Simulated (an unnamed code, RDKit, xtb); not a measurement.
# Isomers of CH8FPSi2, a sample narrowed down

Which of a sample of isomers of CH8FPSi2 is the most stable in the gas at 298.15 K, and what are its properties? The sample is small against all isomers, and the most stable one of this formula need not be in it.

Plan: many cheap relaxations first (GFN2-xTB), then density-functional screening, relaxation at B3LYP-D3(BJ)/def2-SVP, vibrations (at GFN2-xTB) and a final energy. The numbers are computed, not measured.

## (1) Candidates

Isomers were taken from a list of plausible structures; this is a sample, not all of them. That gives 5 candidates.

```
label                  SMILES     spin
 c384       C[SiH2][Si@H](F)P  singlet
 c449  F[C@@H]([SiH3])[SiH2]P  singlet
 c497         FC[SiH2][SiH2]P  singlet
 c514       F[Si@H](P)C[SiH3]  singlet
 c595       FC[Si@H]([SiH3])P  singlet
```

Candidates are built by distance geometry, with a force field where one applies, in up to four conformers (letters a to d).

## (2) First filter: tight binding

All 20 starts are relaxed the same way. One of them, c384d (taken from a list of plausible isomers, embedded by distance geometry and MMFF94), in full:

start.xyz

```xyz
13
c384d
C      1.793343    -1.115543    -0.589263
F     -2.545228    -3.126912    -1.023223
P     -2.275404    -0.253398     0.099521
Si     0.465631    -2.132670    -1.522488
Si    -1.387513    -2.279629    -0.254802
H      1.418373    -0.134290    -0.385886
H      2.723046    -1.088671    -1.223425
H      2.024040    -1.619665     0.346931
H      1.044383    -3.533714    -1.826304
H      0.233722    -1.474319    -2.835927
H     -1.109029    -2.873239     1.036946
H     -2.307746     0.205195    -1.234673
H     -1.077439     0.398664     0.419268
```

Command:

```console
$ xtb start.xyz --gfn 2 --opt
```

Output (excerpt; [...] marks lines left out):

```text
* xtb version 6.7.1
[...]
          :  # basis functions                  46          :
[...]
          :  # electrons                        32          :
[...]
          :  Hamiltonian                  GFN2-xTB          :
[...]
          :  net charge                          0          :
          :  unpaired electrons                  0          :
[...]
   *** convergence criteria satisfied after 14 iterations ***
[...]
   *** GEOMETRY OPTIMIZATION CONVERGED AFTER 15 ITERATIONS ***
[...]
   *** convergence criteria satisfied after 3 iterations ***
[...]
         ::                     SUMMARY                     ::
         :::::::::::::::::::::::::::::::::::::::::::::::::::::
         :: total energy             -16.972558923092 Eh    ::
         :: gradient norm              0.000655270822 Eh/a0 ::
         :: HOMO-LUMO gap              3.927917662153 eV    ::
         ::.................................................::
         :: SCC energy               -17.106063363282 Eh    ::
         :: -> isotropic ES            0.038983691636 Eh    ::
         :: -> anisotropic ES         -0.001655959022 Eh    ::
         :: -> anisotropic XC          0.003510905421 Eh    ::
         :: -> dispersion             -0.008944042436 Eh    ::
         :: repulsion energy           0.133504440190 Eh    ::
         :: add. restraining           0.000000000000 Eh    ::
         :: total charge              -0.000000000000 e     ::
         :::::::::::::::::::::::::::::::::::::::::::::::::::::
[...]
        16        2.0000           -0.3708035             -10.0901 (HOMO)
        17                         -0.2264551              -6.1622 (LUMO)
[...]
     #   Z          covCN         q      C6AA      α(0)
     1   6 C        3.649    -0.209    25.019     7.185
     2   9 F        0.705    -0.295    12.277     4.137
     3  15 P        2.882    -0.248   171.878    23.558
     4  14 Si       3.644     0.398   100.135    19.189
     5  14 Si       3.487     0.475   101.761    19.551
     6   1 H        0.925     0.028     2.611     2.527
     7   1 H        0.925     0.031     2.577     2.510
     8   1 H        0.925     0.030     2.593     2.518
     9   1 H        0.917    -0.085     5.082     3.526
    10   1 H        0.915    -0.079     4.897     3.461
    11   1 H        0.917    -0.075     4.772     3.417
    12   1 H        0.977     0.025     2.644     2.541
    13   1 H        0.977     0.006     2.943     2.681
[...]
     #   Z sym  total        # sym  WBO       # sym  WBO       # sym  WBO
 ---------------------------------------------------------------------------
     1   6 C    3.977 --     7 H    0.991     6 H    0.986     8 H    0.986
                             4 Si   0.927
     2   9 F    1.165 --     5 Si   1.096
     3  15 P    3.063 --    13 H    0.984    12 H    0.977     5 Si   0.948
     4  14 Si   3.632 --     1 C    0.927     9 H    0.891    10 H    0.888
                             5 Si   0.776
     5  14 Si   3.821 --     2 F    1.096     3 P    0.948    11 H    0.870
                             4 Si   0.776
     6   1 H    0.999 --     1 C    0.986
     7   1 H    0.999 --     1 C    0.991
     8   1 H    0.999 --     1 C    0.986
     9   1 H    0.993 --     4 Si   0.891
    10   1 H    0.994 --     4 Si   0.888
[...]
molecular dipole:
                 x           y           z       tot (Debye)
 q only:        1.163      -0.191      -0.192
   full:        1.273       0.215      -0.026       3.282
molecular quadrupole (traceless):
[...]
          | TOTAL ENERGY              -16.972558923092 Eh   |
          | GRADIENT NORM               0.000655270822 Eh/α |
          | HOMO-LUMO GAP               3.927917662153 eV   |
           -------------------------------------------------
[...]
```

## (3) What the search left

20 of the 20 relaxations converged. 20 distinct structures remain:

```
label  start            SMILES after     spin  energy (kcal/mol)
c514c  drawn       F[Si@H](P)C[SiH3]  singlet                0.0
c514b  drawn       F[Si@H](P)C[SiH3]  singlet                0.1
c514d  drawn       F[Si@H](P)C[SiH3]  singlet                0.5
c514a  drawn       F[Si@H](P)C[SiH3]  singlet                1.1
c384d  drawn       C[SiH2][Si@H](F)P  singlet                3.8
c384c  drawn       C[SiH2][Si@H](F)P  singlet                3.9
c384b  drawn       C[SiH2][Si@H](F)P  singlet                5.0
c384a  drawn       C[SiH2][Si@H](F)P  singlet                5.3
c449d  drawn  F[C@@H]([SiH3])[SiH2]P  singlet               45.0
c449c  drawn  F[C@@H]([SiH3])[SiH2]P  singlet               45.1
c449b  drawn  F[C@@H]([SiH3])[SiH2]P  singlet               45.2
c449a  drawn  F[C@@H]([SiH3])[SiH2]P  singlet               45.3
c497a  drawn         FC[SiH2][SiH2]P  singlet               47.9
c497d  drawn         FC[SiH2][SiH2]P  singlet               48.0
c595a  drawn       FC[Si@H]([SiH3])P  singlet               48.2
c497b  drawn         FC[SiH2][SiH2]P  singlet               48.4
c497c  drawn         FC[SiH2][SiH2]P  singlet               48.6
c595c  drawn       FC[Si@H]([SiH3])P  singlet               49.5
c595d  drawn       FC[Si@H]([SiH3])P  singlet               50.0
c595b  drawn       FC[Si@H]([SiH3])P  singlet               50.4
```

## (4) Screening with a density functional

A choice of the minima (the low ones first, few conformers of a pattern, up to a cap) and the lowest that fell apart get a single point at r2SCAN-D4/def2-SVP on the tight-binding geometry, and one at HF/STO-3G for comparison. The lowest singlets are also tried as triplets at the same geometry (label ending in t). Within 30 kcal/mol but not screened, among others: c514d, c514a, c384b, c384a. The first, c514c:

input.yaml

```yaml
crystal:
  periodic: [false, false, false]
  atoms:
    - {symbol: C, position_ang: [0.399762, -1.189499, -0.994859]}
    - {symbol: F, position_ang: [1.091484, -2.414001, 1.480359]}
    - {symbol: P, position_ang: [1.936323, 0.564878, 1.461260]}
    - {symbol: Si, position_ang: [1.685508, -1.379313, 0.382009]}
    - {symbol: Si, position_ang: [0.896310, -0.025092, -2.412322]}
    - {symbol: H, position_ang: [2.898856, -2.069656, -0.048683]}
    - {symbol: H, position_ang: [2.963684, 0.118609, 2.275896]}
    - {symbol: H, position_ang: [2.814903, 1.096258, 0.533555]}
    - {symbol: H, position_ang: [0.173623, -2.175457, -1.400060]}
    - {symbol: H, position_ang: [-0.527815, -0.822072, -0.552510]}
    - {symbol: H, position_ang: [-0.190858, 0.028579, -3.391804]}
    - {symbol: H, position_ang: [1.151497, 1.315022, -1.878581]}
    - {symbol: H, position_ang: [2.111381, -0.536361, -3.052935]}
basis:
  gaussian:
    orbitals: def2-SVP
hamiltonian:
  xc: {name: r2SCAN}
  dispersion: d4
scf:
  lower_state_search: "off"
```

Command:

```console
$ dft run input.yaml --threads 2 --pin off --max-ram 4350MiB --events-out events.jsonl --progress --plain --runs-dir runs
```

Output (excerpt; [...] marks lines left out):

```text
Warning: RAYON_NUM_THREADS=2 ignored (pool sized by the plan → 2); use --threads N
Functional definition: r2SCAN
  name "r2SCAN"
[...]
1369 factors; their error is unknown
[...]
mean field -28915.27571310 eV, -1062.6167829787 hartree, gradient 4.2e-6 eV, S^2 0.000000; 0 other end points of the search recorded, 0 dependent functions left out
reference -28915.27572443 eV, -1062.6167833951 hartree; 33, 33 occupied and 89, 89 virtual orbitals, 1369 factors
Total energy: -28915.36123107 eV, -1062.6199257060 hartree
Checks for a lower state left out: stability, starts, cluster_reference, orbital_swaps, neighbouring_geometries, increment
```

Wall time 2.5 s (2 threads of Intel Xeon at 2.70GHz, shared host); peak memory 0.17 GiB.

Relative energies in kcal/mol, each column from its lowest structure that stays in one piece:

```
 label             SMILES     spin  GFN2-xTB  HF/STO-3G  r2SCAN-D4/def2-SVP
 c514c  F[Si@H](P)C[SiH3]  singlet       0.0        1.4                 0.0
 c514b  F[Si@H](P)C[SiH3]  singlet       0.1        1.0                 0.2
 c384c  C[SiH2][Si@H](F)P  singlet       3.9        0.0                 4.2
 c384d  C[SiH2][Si@H](F)P  singlet       3.8        0.4                 4.7
c384ct  C[SiH2][Si@H](F)P  triplet         –          –               117.4
c514ct  F[Si@H](P)C[SiH3]  triplet         –          –               132.6
```

## (5) Third filter: density-functional geometries

3 candidates are relaxed at B3LYP-D3(BJ)/def2-SVP (chosen among the lowest in one piece, one conformer a pattern, with other spins of them). The first, c514c:

input.yaml

```yaml
basis:
  gaussian: {orbitals: def2-SVP}
crystal:
  periodic: [false, false, false]
  atoms:
    - symbol: C
      position_ang: [0.399762, -1.189499, -0.994859]
    - symbol: F
      position_ang: [1.091484, -2.414001, 1.480359]
    - symbol: P
      position_ang: [1.936323, 0.564878, 1.461260]
    - symbol: Si
      position_ang: [1.685508, -1.379313, 0.382009]
    - symbol: Si
      position_ang: [0.896310, -0.025092, -2.412322]
    - symbol: H
      position_ang: [2.898856, -2.069656, -0.048683]
    - symbol: H
      position_ang: [2.963684, 0.118609, 2.275896]
    - symbol: H
      position_ang: [2.814903, 1.096258, 0.533555]
    - symbol: H
      position_ang: [0.173623, -2.175457, -1.400060]
    - symbol: H
      position_ang: [-0.527815, -0.822072, -0.552510]
    - symbol: H
      position_ang: [-0.190858, 0.028579, -3.391804]
    - symbol: H
      position_ang: [1.151497, 1.315022, -1.878581]
    - symbol: H
      position_ang: [2.111381, -0.536361, -3.052935]
hamiltonian: {xc: {name: B3LYP}, dispersion: d3bj}
scf: {lower_state_search: "off"}
relax: {f_tol: 0.006}
```

Command:

```console
$ dft run input.yaml --threads 2 --pin off --max-ram 4350MiB --events-out events.jsonl --progress --plain --runs-dir runs
```

Output (excerpt; [...] marks lines left out):

```text
Warning: RAYON_NUM_THREADS=2 ignored (pool sized by the plan → 2); use --threads N
[...]
Functional definition: B3LYP
  name "B3LYP"
[...]
1254 factors; integrals over basis functions are off by at most 4.9e-4 eV
[...]
mean field -28920.91868614 eV, -1062.8241584129 hartree, gradient 2.4e-6 eV, S^2 0.000000; 0 other end points of the search recorded, 0 dependent functions left out
[...]
reference -28920.91897188 eV, -1062.8241689135 hartree; 33, 33 occupied and 89, 89 virtual orbitals, 1254 factors
relax step   1: F+E_penalty+E_count = -28921.55056379 eV  Δ(F+E_penalty+E_count) = +0.000e0 eV  max|allowed force component| = 1.211e0 eV/Å  Δτ_max = 0.0000 Å  (14 SCF iters, accepted)
[...]
relax step   3: F+E_penalty+E_count = -28921.67434523 eV  Δ(F+E_penalty+E_count) = -1.012e-2 eV  max|allowed force component| = 1.505e-1 eV/Å  Δτ_max = 0.0750 Å  (18 SCF iters, accepted)
[...]
Atom 4 at     0.901731    -0.011297    -2.354274 Å, force    -0.001817    -0.000497     0.003474 eV/Å
Atom 5 at     2.860234    -2.076919    -0.080559 Å, force    -0.000989     0.001665     0.002053 eV/Å
Atom 6 at     3.093282     0.096766     2.194329 Å, force    -0.000350    -0.000079    -0.000619 eV/Å
Atom 7 at     2.797665     1.042579     0.358613 Å, force     0.000249     0.001112     0.003014 eV/Å
Atom 8 at     0.198104    -2.188729    -1.418157 Å, force     0.000329     0.001184     0.000557 eV/Å
Atom 9 at    -0.559553    -0.841947    -0.542864 Å, force     0.000849     0.000381    -0.000542 eV/Å
Atom 10 at    -0.091798    -0.046933    -3.465153 Å, force    -0.002648     0.000258    -0.001865 eV/Å
Atom 11 at     0.985263     1.381025    -1.826264 Å, force     0.000000     0.000698     0.001061 eV/Å
Atom 12 at     2.240348    -0.391077    -2.893749 Å, force     0.002305    -0.001050    -0.000213 eV/Å
Dipole moment:     0.065995     0.034667    -0.273615 e Å
Checks for a lower state left out: stability, starts, cluster_reference, orbital_swaps, neighbouring_geometries, increment
```

It took 50 s on 2 threads of Intel Xeon at 2.70GHz, shared host; peak memory 0.28 GiB.

Energy change by step (eV): 0.0000, -0.1137, -0.1238, -0.1312, -0.1321, -0.1324, -0.1325, -0.1326, -0.1326, -0.1326, -0.1326.

After the run. Bond lengths: C1–Si4 1.868 Å, F2–Si4 1.636 Å, P3–Si4 2.268 Å, C1–Si5 1.891 Å, Si4–H6 1.489 Å, P3–H7 1.429 Å, P3–H8 1.431 Å, C1–H9 1.105 Å, C1–H10 1.104 Å, Si5–H11 1.491 Å, Si5–H12 1.491 Å, Si5–H13 1.492 Å. Some angles: C1–Si4–F2 109.2°, C1–Si4–P3 109.6°, F2–Si4–P3 106.7°, Si4–C1–Si5 116.2°, C1–Si4–H6 110.5°, F2–Si4–H6 106.6°, P3–Si4–H6 114.1°, Si4–C1–H9 108.1°, Si4–C1–H10 108.5°, Si5–C1–H9 108.4°.

## (6) The relaxed candidates

```
 label     spin  r2SCAN-D4/def2-SVP (kcal/mol)  B3LYP-D3(BJ)/def2-SVP, relaxed (kcal/mol)     time                                      note
 c514c  singlet                            0.0                                        0.0     50 s                                          
 c384c  singlet                            4.2                                        3.4     69 s                                          
c384ct  triplet                          117.4                                       71.2  4.9 min  fell apart ([CH3][SiH2][SiH][F].[PH2] ‡)
```

‡ marks the bonded skeleton alone, with all bonds drawn single: no Lewis structure was assigned that passes a check against the bond lengths.

c514c: Bond lengths: C1–Si4 1.868 Å, F2–Si4 1.636 Å, P3–Si4 2.268 Å, C1–Si5 1.891 Å, Si4–H6 1.489 Å, P3–H7 1.429 Å, P3–H8 1.431 Å, C1–H9 1.105 Å, C1–H10 1.104 Å, Si5–H11 1.491 Å, Si5–H12 1.491 Å, Si5–H13 1.492 Å. Some angles: C1–Si4–F2 109.2°, C1–Si4–P3 109.6°, F2–Si4–P3 106.7°, Si4–C1–Si5 116.2°, C1–Si4–H6 110.5°, F2–Si4–H6 106.6°, P3–Si4–H6 114.1°, Si4–C1–H9 108.1°, Si4–C1–H10 108.5°, Si5–C1–H9 108.4°.

c384c: Bond lengths: C1–Si4 1.889 Å, F2–Si5 1.642 Å, P3–Si5 2.275 Å, Si4–Si5 2.346 Å, C1–H6 1.101 Å, C1–H7 1.101 Å, C1–H8 1.101 Å, Si4–H9 1.495 Å, Si4–H10 1.496 Å, Si5–H11 1.494 Å, P3–H12 1.432 Å, P3–H13 1.430 Å. Some angles: C1–Si4–Si5 112.0°, F2–Si5–P3 108.0°, F2–Si5–Si4 107.3°, P3–Si5–Si4 114.5°, C1–Si4–H9 110.6°, C1–Si4–H10 111.2°, Si5–Si4–H9 107.5°, Si5–Si4–H10 107.6°, Si4–C1–H6 111.0°, Si4–C1–H7 110.9°.

c384ct: Bond lengths: C1–Si4 1.891 Å, F2–Si5 1.644 Å, Si4–Si5 2.356 Å, C1–H6 1.102 Å, C1–H7 1.101 Å, C1–H8 1.101 Å, Si4–H9 1.493 Å, Si4–H10 1.496 Å, Si5–H11 1.505 Å, P3–H12 1.433 Å, P3–H13 1.439 Å. Some angles: C1–Si4–Si5 112.6°, F2–Si5–Si4 108.5°, C1–Si4–H9 110.3°, C1–Si4–H10 111.2°, Si5–Si4–H9 108.1°, Si5–Si4–H10 106.5°, Si4–C1–H6 110.7°, Si4–C1–H7 110.9°, Si4–C1–H8 110.1°, F2–Si5–H11 106.2°. A long bond or contact: P3–Si5 3.424 Å.

## (7) Are they minima? Harmonic frequencies

The lowest few in one piece go on as finalists (c384ct drops out). In this search the thermal terms come from GFN2-xTB at its own nearest minimum. The first, c514c:

start.xyz

```xyz
13
c514c
C      0.393848    -1.197252    -0.971836
F      0.983156    -2.413933     1.546419
P      1.980162     0.576801     1.436969
Si     1.622215    -1.417191     0.417850
Si     0.901731    -0.011297    -2.354274
H      2.860234    -2.076919    -0.080559
H      3.093282     0.096766     2.194329
H      2.797665     1.042579     0.358613
H      0.198104    -2.188729    -1.418157
H     -0.559553    -0.841947    -0.542864
H     -0.091798    -0.046933    -3.465153
H      0.985263     1.381025    -1.826264
H      2.240348    -0.391077    -2.893749
```

Command:

```console
$ xtb start.xyz --gfn 2 --ohess tight
```

Output (excerpt; [...] marks lines left out):

```text
* xtb version 6.7.1
[...]
          :  # basis functions                  46          :
[...]
          :  # electrons                        32          :
[...]
          :  Hamiltonian                  GFN2-xTB          :
[...]
          :  net charge                          0          :
          :  unpaired electrons                  0          :
[...]
   *** convergence criteria satisfied after 14 iterations ***
[...]
   *** GEOMETRY OPTIMIZATION CONVERGED AFTER 16 ITERATIONS ***
[...]
   *** convergence criteria satisfied after 3 iterations ***
[...]
         ::                     SUMMARY                     ::
         :::::::::::::::::::::::::::::::::::::::::::::::::::::
         :: total energy             -16.978615034663 Eh    ::
         :: gradient norm              0.000071958697 Eh/a0 ::
         :: HOMO-LUMO gap              4.799995168446 eV    ::
         ::.................................................::
         :: SCC energy               -17.111059033640 Eh    ::
         :: -> isotropic ES            0.040487814015 Eh    ::
         :: -> anisotropic ES          0.002236168133 Eh    ::
         :: -> anisotropic XC          0.003841337784 Eh    ::
         :: -> dispersion             -0.009822404824 Eh    ::
         :: repulsion energy           0.132443998977 Eh    ::
         :: add. restraining           0.000000000000 Eh    ::
         :: total charge               0.000000000000 e     ::
         :::::::::::::::::::::::::::::::::::::::::::::::::::::
[...]
        16        2.0000           -0.3857399             -10.4965 (HOMO)
        17                         -0.2093432              -5.6965 (LUMO)
[...]
molecular dipole:
                 x           y           z       tot (Debye)
 q only:        0.290       0.105      -0.902
   full:        0.399       0.047      -0.800       2.275
molecular quadrupole (traceless):
[...]
          | TOTAL ENERGY              -16.978615034677 Eh   |
          | TOTAL ENTHALPY            -16.888854667808 Eh   |
          | TOTAL FREE ENERGY         -16.934229084648 Eh   |
          | GRADIENT NORM               0.000072045154 Eh/α |
[...]
```

## (8) Zero-point energy and free-energy terms

As xtb prints them, at 298.15 K, with its own treatment of low modes:

```
label             SMILES     spin  lowest mode (cm⁻¹)  zero-point (kcal/mol)  G − E (kcal/mol)
c514c  F[Si@H](P)C[SiH3]  singlet                  34                   49.7              27.9
c384c  C[SiH2][Si@H](F)P  singlet                  16                   51.1              28.7
```

## (9) Last filter: a higher level

Single points at CCSD(T)/def2-SVP + MP2/def2-TZVPP - MP2/def2-SVP on the refined geometries decide the order.

c514c, CCSD(T)/def2-SVP:

input.yaml

```yaml
crystal:
  periodic: [false, false, false]
  atoms:
    - {symbol: C, position_ang: [0.393848, -1.197252, -0.971836]}
    - {symbol: F, position_ang: [0.983156, -2.413933, 1.546419]}
    - {symbol: P, position_ang: [1.980162, 0.576801, 1.436969]}
    - {symbol: Si, position_ang: [1.622215, -1.417191, 0.417850]}
    - {symbol: Si, position_ang: [0.901731, -0.011297, -2.354274]}
    - {symbol: H, position_ang: [2.860234, -2.076919, -0.080559]}
    - {symbol: H, position_ang: [3.093282, 0.096766, 2.194329]}
    - {symbol: H, position_ang: [2.797665, 1.042579, 0.358613]}
    - {symbol: H, position_ang: [0.198104, -2.188729, -1.418157]}
    - {symbol: H, position_ang: [-0.559553, -0.841947, -0.542864]}
    - {symbol: H, position_ang: [-0.091798, -0.046933, -3.465153]}
    - {symbol: H, position_ang: [0.985263, 1.381025, -1.826264]}
    - {symbol: H, position_ang: [2.240348, -0.391077, -2.893749]}
basis:
  gaussian:
    orbitals: def2-SVP
correlation:
  method: ccsd_t
  frozen_orbitals: {F: 1, C: 1, H: 0, P: 5, Si: 5}
```

Command:

```console
$ dft run input.yaml --threads 2 --pin off --max-ram 4350MiB --events-out events.jsonl --progress --plain --runs-dir runs
```

Output (excerpt; [...] marks lines left out):

```text
Warning: RAYON_NUM_THREADS=2 ignored (pool sized by the plan → 2); use --threads N
Functional definition: HF
  name "HF"
[...]
1178 factors; integrals over basis functions are off by at most 1.2e-3 eV
[...]
mean field -28850.61316722 eV, -1060.2404782475 hartree, gradient 1.9e-6 eV, S^2 0.000000; 0 other end points of the search recorded, 0 dependent functions left out
17 core orbitals not correlated: weight in the atoms' cores, before any rotation towards them, 1.000 or more for the frozen orbitals, at most 0.000 for the correlated occupied ones
reference -28850.61316722 eV, -1060.2404782475 hartree; 16, 16 occupied and 89, 89 virtual orbitals, 1178 factors
second order -17.69371311 eV of doubles, -0.00000000 eV of singles
cycle   1  -18.93974178 eV  change    -1.2e0 eV  update   1.0e-1
[...]
cycle   9  -19.61014630 eV  change   -1.2e-5 eV  update   1.8e-5
perturbative correction -0.49623892 eV, -0.0182364441 hartree
Total energy: -28870.71955245 eV, -1060.9793742760 hartree
```

It took 15 s on 2 threads of Intel Xeon at 2.70GHz, shared host; peak memory 0.63 GiB.

(Continued in part 2 of 2.)
